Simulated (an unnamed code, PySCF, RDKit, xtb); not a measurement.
# Solving AlBSnSiH2, step by step, part 2 of 2

Given the formula AlBSnSiH2 and nothing else, which arrangement of the atoms is the most stable in the gas at 298.15 K, and what are its properties?

xtb, the unnamed code and PySCF; isolated molecules. The steps go on from the part before.

### Step 11. c075a at MP2/def2-TZVPP

input.yaml reads:

```yaml
crystal:
  periodic: [false, false, false]
  atoms:
    - {symbol: Al, position_ang: [-0.541553, 0.847746, 0.048591]}
    - {symbol: B, position_ang: [-1.821425, -0.669032, -0.492278]}
    - {symbol: Si, position_ang: [-2.738396, 0.599682, 0.904278]}
    - {symbol: Sn, position_ang: [-4.014122, -1.401176, -0.005128]}
    - {symbol: H, position_ang: [-1.528945, -1.537597, -1.289067]}
    - {symbol: H, position_ang: [0.792338, 1.707467, 0.066136]}
basis:
  gaussian:
    orbitals: def2-TZVPP
total_charge: 0
correlation:
  method: mp2
  frozen_orbitals: {Al: 5, H: 0, Sn: 4, Si: 5, B: 1}
```

Command:

```
$ dft run input.yaml --threads 1 --pin off --max-ram 2610MiB --events-out events.jsonl --progress --plain --runs-dir runs
```

The program printed, cut to the lines that bear on the results:

```text
Warning: RAYON_NUM_THREADS=1 ignored (pool sized by the plan → 1); use --threads N
Functional definition: HF
  name "HF"
[...]
1329 factors; integrals over basis functions are off by at most 1.5e-3 eV
[...]
mean field -20952.73745252 eV, -769.9988991044 hartree, gradient 2.9e-6 eV, S^2 0.000000; 0 other end points of the search recorded, 0 dependent functions left out
15 core orbitals not correlated: weight in the atoms' cores, before any rotation towards them, 1.000 or more for the frozen orbitals, at most 0.000 for the correlated occupied ones
reference -20952.73745252 eV, -769.9988991044 hartree; 13, 13 occupied and 165, 165 virtual orbitals, 1329 factors
second order -16.84552541 eV of doubles, -0.00000000 eV of singles
Total energy: -20969.58297793 eV, -770.6179607450 hartree
```

Wall time 6.3 s (1 thread of Intel Xeon 6975P-C (Granite Rapids), shared host).

### Step 12. c093a at CCSD(T)/def2-SVP

input.yaml reads:

```yaml
basis:
  gaussian:
    orbitals: def2-SVP
crystal:
  periodic: [false, false, false]
  atoms:
    - {symbol: Al, position_ang: [-0.894454, -0.465498, -0.571481]}
    - {symbol: B, position_ang: [-1.967038, 1.191917, 0.234080]}
    - {symbol: Si, position_ang: [-3.085404, -0.315790, 0.567918]}
    - {symbol: Sn, position_ang: [-2.525240, -2.734411, -0.095062]}
    - {symbol: H, position_ang: [-1.896645, 2.385027, 0.385084]}
    - {symbol: H, position_ang: [0.514368, -0.543932, -1.301318]}
correlation:
  method: ccsd_t
  frozen_orbitals: {Al: 5, H: 0, Sn: 4, Si: 5, B: 1}
```

Command:

```
$ dft run input.yaml --threads 1 --pin off --max-ram 2610MiB --events-out events.jsonl --progress --plain --runs-dir runs
```

The program printed, cut to the lines that bear on the results:

```text
Warning: RAYON_NUM_THREADS=1 ignored (pool sized by the plan → 1); use --threads N
[... 2 set-up lines as earlier in the session ...]
[...]
915 factors; integrals over basis functions are off by at most 1.1e-3 eV
[...]
mean field -20946.83973731 eV, -769.7821620684 hartree, gradient 6.0e-6 eV, S^2 0.000000; 1 other end points of the search recorded, 0 dependent functions left out; unrestricted orbitals would lower it
15 core orbitals not correlated: weight in the atoms' cores, before any rotation towards them, 1.000 or more for the frozen orbitals, at most 0.000 for the correlated occupied ones
reference -20946.83973731 eV, -769.7821620684 hartree; 13, 13 occupied and 58, 58 virtual orbitals, 915 factors
second order -9.22490021 eV of doubles, -0.00000000 eV of singles
cycle   1  -9.59933399 eV  change   -3.7e-1 eV  update   1.4e-1
[...]
cycle  12  -10.15070772 eV  change   -2.3e-6 eV  update   2.2e-5
perturbative correction -0.68279600 eV, -0.0250922902 hartree
Total energy: -20957.67324103 eV, -770.1802859869 hartree
```

It took 5.1 s on 1 thread of Intel Xeon 6975P-C (Granite Rapids), shared host.

For c093a, c610a the log finds that unrestricted Hartree-Fock orbitals lie lower, a sign to watch the closed-shell reference there.

### Step 13. Putting it together

Energies in kcal/mol from c075a; G adds the thermal terms to the CCSD(T)/def2-SVP + MP2/def2-TZVPP - MP2/def2-SVP energy.

```csv
label,SMILES,spin,BLYP-D3(BJ)/def2-SVP,HF/def2-SVP,MP2/def2-SVP,CCSD(T)/def2-SVP + MP2/def2-TZVPP - MP2/def2-SVP,G,share at equilibrium,T1
c075a,[AlH]1[BH]2[Sn][Si]12 ‡,singlet,0.0,0.0,0.0,0.0,0.0,99.8 %,0.017
c093a,[BH]1[AlH]2[Sn][Si]12 ‡,singlet,2.8,0.9,7.3,3.9,3.8,0.2 %,0.023
c610a,[B]1=[SiH][Sn][AlH]1,singlet,15.7,12.6,21.5,17.6,17.1,< 0.1 %,0.025
```

‡ marks the bonded skeleton alone, with all bonds drawn single: no Lewis structure was assigned that passes a check against the bond lengths.

Lowest found: c075a, `[AlH]1[BH]2[Sn][Si]12` ‡, a singlet of point group Cs. Bond lengths: Al1–B2 2.057 Å, Al1–Si3 2.371 Å, B2–Sn4 2.362 Å, Si3–Sn4 2.541 Å, B2–H5 1.214 Å, Al1–H6 1.587 Å. Angles: Al1–B2–Sn4 138.7°, B2–Al1–Si3 56.0°, Al1–Si3–Sn4 114.7°, B2–Sn4–Si3 50.5°, Al1–B2–H5 123.4°, Sn4–B2–H5 97.9°, B2–Al1–H6 157.7°, Si3–Al1–H6 146.3°.

```xyz
6

Al   -0.5416    0.8477    0.0486
B    -1.8214   -0.6690   -0.4923
Si   -2.7384    0.5997    0.9043
Sn   -4.0141   -1.4012   -0.0051
H    -1.5289   -1.5376   -1.2891
H     0.7923    1.7075    0.0661
```

‡ marks the bonded skeleton alone, with all bonds drawn single: no Lewis structure was assigned that passes a check against the bond lengths.

### Step 14. Density, orbitals and dipole (PBE0/def2-TZVPD)

input.yaml reads:

```yaml
crystal:
  periodic: [false, false, false]
  atoms:
    - {symbol: Al, position_ang: [-0.541553, 0.847746, 0.048591]}
    - {symbol: B, position_ang: [-1.821425, -0.669032, -0.492278]}
    - {symbol: Si, position_ang: [-2.738396, 0.599682, 0.904278]}
    - {symbol: Sn, position_ang: [-4.014122, -1.401176, -0.005128]}
    - {symbol: H, position_ang: [-1.528945, -1.537597, -1.289067]}
    - {symbol: H, position_ang: [0.792338, 1.707467, 0.066136]}
basis:
  gaussian:
    orbitals: def2-TZVPD
output: {forces: true, orbitals: {seedname: orbitals}}
hamiltonian:
  xc: {name: PBE0}
```

Command:

```
$ dft run input.yaml --threads 1 --pin off --max-ram 2610MiB --events-out events.jsonl --progress --plain --runs-dir runs
```

The program printed, cut to the lines that bear on the results:

```text
Warning: RAYON_NUM_THREADS=1 ignored (pool sized by the plan → 1); use --threads N
Functional definition: PBE0
  name "PBE0"
[...]
1345 factors; their error is unknown
[...]
mean field -21007.11436615 eV, -771.9972138226 hartree, gradient 2.0e-5 eV, S^2 0.000000; 0 other end points of the search recorded, 0 dependent functions left out
[...]
reference -21007.11440081 eV, -771.9972150962 hartree; 28, 28 occupied and 169, 169 virtual orbitals, 1345 factors
[...]
Atom 1 at    -1.821425    -0.669032    -0.492278 Å, force    -0.340515    -0.102981     0.083825 eV/Å
Atom 2 at    -2.738396     0.599682     0.904278 Å, force     0.111634    -0.612907    -0.517241 eV/Å
Atom 3 at    -4.014122    -1.401176    -0.005128 Å, force     0.688406     0.603386     0.129953 eV/Å
Atom 4 at    -1.528945    -1.537597    -1.289067 Å, force    -0.080301     0.241651     0.221156 eV/Å
Atom 5 at     0.792338     1.707467     0.066136 Å, force    -0.108087    -0.078805    -0.008350 eV/Å
Dipole moment:     0.050956    -0.068207    -0.075859 e Å
```

It took 7.8 s on 1 thread of Intel Xeon 6975P-C (Granite Rapids), shared host; peak memory 0.51 GiB.

### Step 15. Frequencies after a tight-binding relaxation (GFN2-xTB)

start.xyz reads:

```xyz
6
c075a
Al    -0.541553     0.847746     0.048591
B     -1.821425    -0.669032    -0.492278
Si    -2.738396     0.599682     0.904278
Sn    -4.014122    -1.401176    -0.005128
H     -1.528945    -1.537597    -1.289067
H      0.792338     1.707467     0.066136
```

Command:

```
$ xtb start.xyz --gfn 2 --ohess tight
```

The program printed, cut to the lines that bear on the results:

```text
[...]
         ::                     SUMMARY                     ::
         :::::::::::::::::::::::::::::::::::::::::::::::::::::
         :: total energy              -7.037115835655 Eh    ::
         :: gradient norm              0.000194243369 Eh/a0 ::
         :: HOMO-LUMO gap              1.328471653264 eV    ::
         ::.................................................::
         :: SCC energy                -7.072397354355 Eh    ::
         :: -> isotropic ES            0.026123593465 Eh    ::
         :: -> anisotropic ES         -0.003431206248 Eh    ::
         :: -> anisotropic XC         -0.015749802031 Eh    ::
         :: -> dispersion             -0.005058632888 Eh    ::
         :: repulsion energy           0.035281518701 Eh    ::
         :: add. restraining           0.000000000000 Eh    ::
         :: total charge              -0.000000000000 e     ::
         :::::::::::::::::::::::::::::::::::::::::::::::::::::
[...]
          | TOTAL ENERGY               -7.037115835375 Eh   |
          | TOTAL ENTHALPY             -7.012212100368 Eh   |
          | TOTAL FREE ENERGY          -7.051543228435 Eh   |
          | GRADIENT NORM               0.000194066745 Eh/α |
[...]
```

### Step 16. Electronic excitations (TD-PBE0/def2-SVPD)

An in-house driver calls PySCF's response routines at TD-PBE0/def2-SVPD; it has no typed input.

The program printed:

```text
coarse grid: 30920 points
cycle   1  E = -767.9005249581  dE = -1.875e+01  |g| = 3.191e+00  |ddm| = 1.144e+01
cycle   2  E = -696.0848393193  dE =  7.182e+01  |g| = 8.885e+00  |ddm| = 3.623e+01
cycle   3  E = -771.5374977652  dE = -7.545e+01  |g| = 7.913e-01  |ddm| = 3.610e+01
cycle   4  E = -770.1351402127  dE =  1.402e+00  |g| = 1.697e+00  |ddm| = 3.521e+00
cycle   5  E = -771.7180538699  dE = -1.583e+00  |g| = 3.768e-01  |ddm| = 2.196e+00
cycle   6  E = -771.7494630578  dE = -3.141e-02  |g| = 2.788e-01  |ddm| = 8.085e-01
cycle   7  E = -771.7749146128  dE = -2.545e-02  |g| = 1.468e-01  |ddm| = 4.932e-01
cycle   8  E = -771.7855419799  dE = -1.063e-02  |g| = 3.601e-02  |ddm| = 2.716e-01
cycle   9  E = -771.7860773483  dE = -5.354e-04  |g| = 9.950e-03  |ddm| = 7.476e-02
cycle  10  E = -771.7861333065  dE = -5.596e-05  |g| = 2.381e-03  |ddm| = 1.803e-02
cycle  11  E = -771.7861352789  dE = -1.972e-06  |g| = 9.954e-04  |ddm| = 5.582e-03
final grid: 59816 points
cycle  12  E = -771.7860965091  dE =  2.470e-06  |g| = 2.369e-03  |ddm| = 5.725e-03
cycle  13  E = -771.7860809370  dE =  1.557e-05  |g| = 5.938e-03  |ddm| = 1.333e-02
cycle  14  E = -771.7860995123  dE = -1.858e-05  |g| = 1.439e-04  |ddm| = 9.468e-03
cycle  15  E = -771.7860995208  dE = -8.472e-09  |g| = 3.244e-05  |ddm| = 2.689e-04
cycle  16  E = -771.7860995212  dE = -4.262e-10  |g| = 1.247e-05  |ddm| = 7.939e-05
converged SCF energy = -771.7860995212

Static polarisability (au): isotropic 142.451, principal 90.212 122.219 214.922

Singlet excitations
state   eV       nm        f      main configurations
  1   1.8438    672.4   0.00001   H->L 0.99
  2   2.7105    457.4   0.00058   H-1->L 0.61, H->L+1 0.39
  3   3.0203    410.5   0.00023   H->L+2 0.97
  4   3.2684    379.3   0.00657   H-2->L 0.95
  5   3.5221    352.0   0.00203   H-1->L+1 0.99
  6   3.6024    344.2   0.02472   H->L+3 0.90
  7   3.8401    322.9   0.16188   H->L+1 0.43, H-1->L 0.27, H-2->L+3 0.17
  8   3.9624    312.9   0.00141   H->L+4 0.59, H-3->L 0.37

Triplet excitations (Tamm-Dancoff, eV): 1.4936 2.0912 2.2840
```

The roots found:

```csv
excited state,energy (eV),strength
1,1.844,0.0000
2,2.711,0.0006
3,3.020,0.0002
4,3.268,0.0066
5,3.522,0.0020
6,3.602,0.0247
7,3.840,0.1619
8,3.962,0.0014
```

### Step 17. The cation at the same geometry (PBE0/def2-TZVPD)

Changes to input.yaml since step 14:

```diff
@@ -10,6 +10,5 @@
 basis:
-  gaussian:
-    orbitals: def2-TZVPD
-output: {forces: true, orbitals: {seedname: orbitals}}
-hamiltonian:
-  xc: {name: PBE0}
+  gaussian: {orbitals: def2-TZVPD}
+total_charge: 1
+magnetization: {spin_polarized: true, initial_magnetization: 1}
+hamiltonian: {xc: pbe0}
```

Command:

```
$ dft run input.yaml --threads 1 --pin off --max-ram 2610MiB --events-out events.jsonl --progress --plain --runs-dir runs
```

The program printed, cut to the lines that bear on the results:

```text
Warning: RAYON_NUM_THREADS=1 ignored (pool sized by the plan → 1); use --threads N
[... 2 set-up lines as earlier in the session ...]
[...]
1345 factors; their error is unknown
[...]
mean field -20999.80334666 eV, -771.7285388120 hartree, gradient 2.0e-5 eV, S^2 0.761840; 4 other end points of the search recorded, 0 dependent functions left out
reference -20999.80338212 eV, -771.7285401151 hartree; 28, 27 occupied and 169, 170 virtual orbitals, 1345 factors
Total energy: -20999.80338212 eV, -771.7285401151 hartree
```

Run time: 18 s. Hardware: 1 thread of Intel Xeon 6975P-C (Granite Rapids), shared host; peak memory 0.64 GiB.

Difference from the parent: 7.31 eV.

### Step 18. The anion at the same geometry (PBE0/def2-TZVPD)

input.yaml reads:

```yaml
basis:
  gaussian:
    orbitals: def2-TZVPD
crystal:
  periodic: [false, false, false]
  atoms:
    - symbol: Al
      position_ang: [-0.541553, 0.847746, 0.048591]
    - symbol: B
      position_ang: [-1.821425, -0.669032, -0.492278]
    - symbol: Si
      position_ang: [-2.738396, 0.599682, 0.904278]
    - symbol: Sn
      position_ang: [-4.014122, -1.401176, -0.005128]
    - symbol: H
      position_ang: [-1.528945, -1.537597, -1.289067]
    - symbol: H
      position_ang: [0.792338, 1.707467, 0.066136]
magnetization:
  spin_polarized: true
  initial_magnetization: 1
hamiltonian:
  xc: {name: PBE0}
total_charge: -1
scf:
  lower_state_search: "off"
```

Command:

```
$ dft run input.yaml --threads 1 --pin off --max-ram 2610MiB --events-out events.jsonl --progress --plain --runs-dir runs
```

The program printed, cut to the lines that bear on the results:

```text
Warning: RAYON_NUM_THREADS=1 ignored (pool sized by the plan → 1); use --threads N
[... 2 set-up lines as earlier in the session ...]
[...]
1345 factors; their error is unknown
[...]
mean field -21008.32091356 eV, -772.0415536220 hartree, gradient 6.0e-6 eV, S^2 0.769291; 0 other end points of the search recorded, 0 dependent functions left out
reference -21008.32094870 eV, -772.0415549132 hartree; 29, 28 occupied and 168, 169 virtual orbitals, 1345 factors
Total energy: -21008.32094870 eV, -772.0415549132 hartree
Checks for a lower state left out: stability, starts, cluster_reference, orbital_swaps, neighbouring_geometries, increment
```

Run time: 8.4 s. Hardware: 1 thread of Intel Xeon 6975P-C (Granite Rapids), shared host; peak memory 0.55 GiB.

Parent less the species with the added electron: 1.21 eV.

### Step 19. The triplet at the same geometry (PBE0/def2-TZVPD)

input.yaml reads:

```yaml
basis:
  gaussian:
    orbitals: def2-TZVPD
crystal:
  periodic: [false, false, false]
  atoms:
    - {symbol: Al, position_ang: [-0.541553, 0.847746, 0.048591]}
    - {symbol: B, position_ang: [-1.821425, -0.669032, -0.492278]}
    - {symbol: Si, position_ang: [-2.738396, 0.599682, 0.904278]}
    - {symbol: Sn, position_ang: [-4.014122, -1.401176, -0.005128]}
    - {symbol: H, position_ang: [-1.528945, -1.537597, -1.289067]}
    - {symbol: H, position_ang: [0.792338, 1.707467, 0.066136]}
magnetization:
  spin_polarized: true
  initial_magnetization: 2
hamiltonian:
  xc: pbe0
```

Command:

```
$ dft run input.yaml --threads 1 --pin off --max-ram 2610MiB --events-out events.jsonl --progress --plain --runs-dir runs
```

The program printed, cut to the lines that bear on the results:

```text
Warning: RAYON_NUM_THREADS=1 ignored (pool sized by the plan → 1); use --threads N
[... 2 set-up lines as earlier in the session ...]
[...]
1345 factors; their error is unknown
[...]
mean field -21005.69014757 eV, -771.9448747549 hartree, gradient 2.0e-5 eV, S^2 2.028509; 6 other end points of the search recorded, 0 dependent functions left out
reference -21005.69018290 eV, -771.9448760535 hartree; 29, 27 occupied and 168, 170 virtual orbitals, 1345 factors
Total energy: -21005.69018290 eV, -771.9448760535 hartree
```

Run time: 22 s. Hardware: 1 thread of Intel Xeon 6975P-C (Granite Rapids), shared host; peak memory 0.63 GiB.

It lies 1.42 eV above the singlet.

### Step 20. Stability of the closed-shell solution (PBE0/def2-SVP)

run.py reads:

```python
# [AlH]1[B@@H-]2[Sn+]=[Si]12
from pyscf import gto, dft

mol = gto.M(
    atom='''
Al    -0.541553     0.847746     0.048591
B     -1.821425    -0.669032    -0.492278
Si    -2.738396     0.599682     0.904278
Sn    -4.014122    -1.401176    -0.005128
H     -1.528945    -1.537597    -1.289067
H      0.792338     1.707467     0.066136
''',
    ecp={'Sn': 'def2-svp'},
    verbose=3,
    max_memory=1860,
    basis='def2-svp',
)

ks = dft.RKS(mol, xc='pbe0')
ks = ks.density_fit(auxbasis='def2-universal-jkfit')
ks.grids.level = 3
ks.max_cycle = 100
ks.kernel()
if not ks.converged:
    ks = ks.newton().run(ks.mo_coeff, ks.mo_occ)

etot = ks.e_tot
print('Final energy', etot)
mo_i, mo_e, stable_i, stable_e = ks.stability(internal=True, external=True, return_status=True)
print('stable: internal', stable_i, 'external', stable_e)
```

Command:

```
$ OMP_NUM_THREADS=1 python run.py
```

The program printed:

```text
converged SCF energy = -771.781778007368
Final energy -771.7817780073676
<class 'pyscf.df.df_jk.DFRKS'> wavefunction is stable in the internal stability analysis
<class 'pyscf.df.df_jk.DFRKS'> wavefunction is stable in the real -> complex stability analysis
<class 'pyscf.df.df_jk.DFRKS'> wavefunction is stable in the RHF/RKS -> UHF/UKS stability analysis
stable: internal True external True
```

### Step 21. What came out

What follows sums up all 2 parts.

| quantity | value |
| --- | --- |
| lowest structure found | [AlH]1[BH]2[Sn][Si]12 ‡, singlet, Cs |
| next finalist | [BH]1[AlH]2[Sn][Si]12 ‡, singlet, 3.8 kcal/mol higher in G |
| share at equilibrium, among the finalists | 99.8 % |
| funnel | 212 starts, 139 minima at GFN2-xTB, 19 screening runs, 2 rescued, 4 relaxed, 3 ranked |
| harmonic wavenumbers, lowest and highest (BLYP-D3(BJ)/def2-SVP) | 111 and 2542 cm⁻¹ |
| rotational constants, same geometry | 0.3142, 0.03641, 0.03263 cm⁻¹ |
| dipole moment (PBE0/def2-TZVPD) | 0.55 D |
| HOMO energy (PBE0/def2-TZVPD) | -5.65 eV |
| LUMO energy (PBE0/def2-TZVPD) | -2.62 eV |
| HOMO–LUMO gap (PBE0/def2-TZVPD) | 3.03 eV |
| lowest excitation (TD-PBE0/def2-SVPD) | 1.84 eV (f = 0.000) |
| strongest of the states computed, same level | 3.84 eV (f = 0.162) |
| lowest triplet excitation, same level, Tamm-Dancoff | 1.49 eV |
| vertical ionisation energy | 7.31 eV |
| vertical electron affinity | 1.21 eV |
| vertical triplet less singlet | +1.42 eV |

In words: The lowest structure found is `[AlH]1[BH]2[Sn][Si]12` ‡. Among the finalists first place is clear (3.8 kcal/mol); structures outside the list aren't covered. BLYP-D3(BJ)/def2-SVP, HF/def2-SVP and MP2/def2-SVP already put its bonding pattern lowest among the structures in one piece. A large T1 diagnostic among the finalists warns that one reference determinant may not suffice. It concerns: the finalist [BH]1[AlH]2[Sn][Si]12 ‡ (singlet); the finalist [B]1=[SiH][Sn][AlH]1 (singlet). Spin-orbit coupling, which matters for elements this heavy, is left out. 43 minima inside the window were never screened. The search is not exhaustive (a finite list of starts, one conformer a finalist), so a lower isomer can't be ruled out. Patterns outside the rules of the enumeration were met only by chance. The lowest isomer need not be the one that is made and kept in a bottle, which depends on barriers.

‡ marks the bonded skeleton alone, with all bonds drawn single: no Lewis structure was assigned that passes a check against the bond lengths.
